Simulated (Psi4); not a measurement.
# wB97M-V/def2-SVP run of SiHCl2OF (SMILES O[Si](F)(Cl)Cl)

What is the vertical ionisation energy of SiHCl2OF at wB97M-V/def2-SVP? 

The results are computed with Psi4 1.11.

5 further runs of the same task are left out: 2 that didn't finish, 3 set aside as unsound or not needed. Runs told in other sessions of the task aren't counted.

**1. The structure to begin with**

SiHCl2OF: 6 atoms, total charge 0, spin state singlet. As SMILES, `O[Si](F)(Cl)Cl`. The shape is that of a PBE0-D4/def2-TZVP optimisation. This is one conformer, not always the lowest.

Bond lengths: O1–Si2 1.612 Å, Si2–F3 1.579 Å, Si2–Cl4 2.026 Å, Si2–Cl5 2.011 Å, O1–H6 0.959 Å. Angles: O1–Si2–F3 111.1°, O1–Si2–Cl4 111.7°, O1–Si2–Cl5 107.8°, F3–Si2–Cl4 106.6°, F3–Si2–Cl5 108.3°, Cl4–Si2–Cl5 111.3°, Si2–O1–H6 118.9°.

**2. A single-point energy at wB97M-V/def2-SVP**

run.py reads:

```python
import psi4

psi4.set_memory(2200000000)
psi4.set_num_threads(1)
psi4.core.set_output_file('cl2fhosi.out', False)

geom = psi4.geometry("""
O     -0.507700     0.453700     1.122500
Si     0.219500     0.013400    -0.247400
F      1.583200    -0.726700     0.044400
Cl    -0.921300    -1.272900    -1.319600
Cl     0.618000     1.683900    -1.294500
H     -0.949600    -0.215500     1.648500
units angstrom
symmetry c1
""")

options = {'basis': 'def2-SVP', 'puream': True, 'e_convergence': 1e-09, 'd_convergence': 1e-08, 'scf_type': 'pk', 'dft_radial_points': 99, 'dft_spherical_points': 590}
psi4.set_options(options)

E = psi4.energy("wb97m-v", molecule=geom)
print(f'wb97m-v energy: {E:.10f} Eh')
```

Run with:

```bash
$ python run.py
```

cl2fhosi.out:

```text
[...]
  Running in c1 symmetry.
[...]
  Nuclear repulsion =  382.547113407934091
[...]
  Multiplicity = 1
[...]
  Nalpha       = 33
  Nbeta        = 33
[...]
    Number of basis functions: 87
[...]
   @RKS iter   1: -1385.00836448813675   -2.02565e-01   7.21590e-03 DIIS/ADIIS
[...]
   @RKS iter  12: -1385.15942596778427    4.54747e-13   2.89800e-09 DIIS
[...]
    Orbital Energies [Eh]
    ---------------------
    Doubly Occupied:
       1A   -101.854464     2A   -101.852651     3A    -66.527727
       4A    -24.921607     5A    -19.377130     6A     -9.657088
       7A     -9.655451     8A     -7.366626     9A     -7.365130
      10A     -7.360829    11A     -7.360634    12A     -7.359035
      13A     -7.358959    14A     -5.563375    15A     -3.882226
      16A     -3.882001    17A     -3.880926    18A     -1.323953
      19A     -1.158237    20A     -0.978463    21A     -0.955625
      22A     -0.709327    23A     -0.644668    24A     -0.589431
      25A     -0.588377    26A     -0.555140    27A     -0.519645
      28A     -0.489781    29A     -0.484741    30A     -0.462091
      31A     -0.443308    32A     -0.436235    33A     -0.427814
[...]
  @RKS Final Energy: -1385.15942596778427
   => Energetics <=
    Nuclear Repulsion Energy =            382.5471134079340914
    One-Electron Energy =               -2677.1079786841137320
    Two-Electron Energy =                 983.1703441462955197
    DFT Exchange-Correlation Energy =     -74.0401084806921688
    Empirical Dispersion Energy =           0.0000000000000000
    VV10 Nonlocal Energy =                  0.2712036427922524
    Total Energy =                      -1385.1594259677842729
[...]
 Multipole Moments:
 ------------------------------------------------------------------------------------
     Multipole            Electronic (a.u.)      Nuclear  (a.u.)        Total (a.u.)
 ------------------------------------------------------------------------------------
 L = 1.  Multiply by 2.5417464519 to convert [e a0] to [Debye]
 Dipole X            :          1.4038890           -1.8802317           -0.4763426
 Dipole Y            :         -0.5355718            0.2176149           -0.3179569
 Dipole Z            :         -2.3622125            2.8439366            0.4817240
 Magnitude           :                                                    0.7483695
[...]
```

Standard output:

```text
wb97m-v energy: -1385.1594259678 Eh
```

It took 54 s on 1 thread of Intel Xeon 6975P-C (Granite Rapids), shared host; peak memory 1.1 GiB.

**3. The doublet cation**

calc.dat reads:

```
memory 2200 MB

molecule m {
  1 2
  O     -0.95941395     0.85736874     2.12121757
  Si     0.41479488     0.02532233    -0.46751824
  F      2.99181440    -1.37326397     0.08390384
  Cl    -1.74100468    -2.40543238    -2.49368259
  Cl     1.16785075     3.18210982    -2.44625047
  H     -1.79448393    -0.40723598     3.11521352
  units au
  symmetry c1
}

set basis def2-SVP
set reference uks
set puream true
set e_convergence 1e-09
set d_convergence 1e-08
set scf_type pk
set dft_radial_points 99
set dft_spherical_points 590
set maxiter 100

e_tot, wfn = energy("wb97m-v", return_wfn=True)
print_variables()
```

Run with:

```bash
$ psi4 -i calc.dat -o calc.out -n 1
```

calc.out:

```text
[...]
  Running in c1 symmetry.
[...]
  Nuclear repulsion =  382.547113833674928
[...]
  Multiplicity = 2
[...]
  Nalpha       = 33
  Nbeta        = 32
[...]
    Number of basis functions: 87
[...]
   @UKS iter   1: -1384.54652464874721    2.59275e-01   7.29478e-03 DIIS/ADIIS
[...]
   @UKS iter  30: -1384.71343755385556   -1.36424e-11   8.55736e-09 DIIS
[...]
   @S^2 Observed:                7.562365508E-01
[...]
    Orbital Energies [Eh]
    ---------------------
    Alpha Occupied:
       1A   -102.153252     2A   -102.152264     3A    -66.756510
       4A    -25.123846     5A    -19.588533     6A     -9.953287
       7A     -9.952235     8A     -7.666981     9A     -7.665617
      10A     -7.659668    11A     -7.658795    12A     -7.653729
      13A     -7.652780    14A     -5.793158    15A     -4.112712
      16A     -4.111376    17A     -4.110023    18A     -1.523777
      19A     -1.365415    20A     -1.256484    21A     -1.236950
      22A     -0.925426    23A     -0.855491    24A     -0.815487
      25A     -0.810734    26A     -0.766825    27A     -0.751500
      28A     -0.742897    29A     -0.725131    30A     -0.716685
      31A     -0.705100    32A     -0.692551    33A     -0.673127
[...]
  @UKS Final Energy: -1384.71343755385556
   => Energetics <=
    Nuclear Repulsion Energy =            382.5471138336749277
    One-Electron Energy =               -2660.6227231972252412
    Two-Electron Energy =                 966.9124829347067589
    DFT Exchange-Correlation Energy =     -73.8188263111578635
    Empirical Dispersion Energy =           0.0000000000000000
    VV10 Nonlocal Energy =                  0.2685151861460947
    Total Energy =                      -1384.7134375538555560
  UHF NO Occupations:
  HONO-2 :   31  A 1.9998170
  HONO-1 :   32  A 1.9973443
[...]
 Multipole Moments:
 ------------------------------------------------------------------------------------
     Multipole            Electronic (a.u.)      Nuclear  (a.u.)        Total (a.u.)
 ------------------------------------------------------------------------------------
 L = 1.  Multiply by 2.5417464519 to convert [e a0] to [Debye]
 Dipole X            :          1.0115846           -1.8802317           -0.8686471
 Dipole Y            :         -0.3262596            0.2176149           -0.1086447
 Dipole Z            :         -2.9903035            2.8439366           -0.1463669
 Magnitude           :                                                    0.8875667
[...]
```

It took 2.3 min on 1 thread of Intel Xeon 6975P-C (Granite Rapids), shared host; peak memory 1.1 GiB.

**4. Results**

Level: wB97M-V/def2-SVP.

| quantity | value |
| --- | --- |
| singlet SiHCl2OF: total energy | -1385.15943 Eh |
| singlet SiHCl2OF: dipole moment | 1.90 D |
| singlet SiHCl2OF: HOMO energy | -11.64 eV |
| singlet SiHCl2OF: LUMO energy | 2.52 eV |
| singlet SiHCl2OF: HOMO–LUMO gap | 14.16 eV |
| doublet cation: total energy | -1384.71344 Eh |
| doublet cation: HOMO energy (highest over α and β) | -18.01 eV |
| doublet cation: LUMO energy (lowest over α and β) | -12.61 eV |
| doublet cation: ⟨S²⟩ | 0.756 |
| vertical ionisation energy (to the doublet cation) | 12.136 eV |

What this shows: The vertical ionisation energy comes to 12.14 eV (280 kcal/mol). The negative HOMO energy of the first species, 11.64 eV, lies 0.49 eV below that difference.
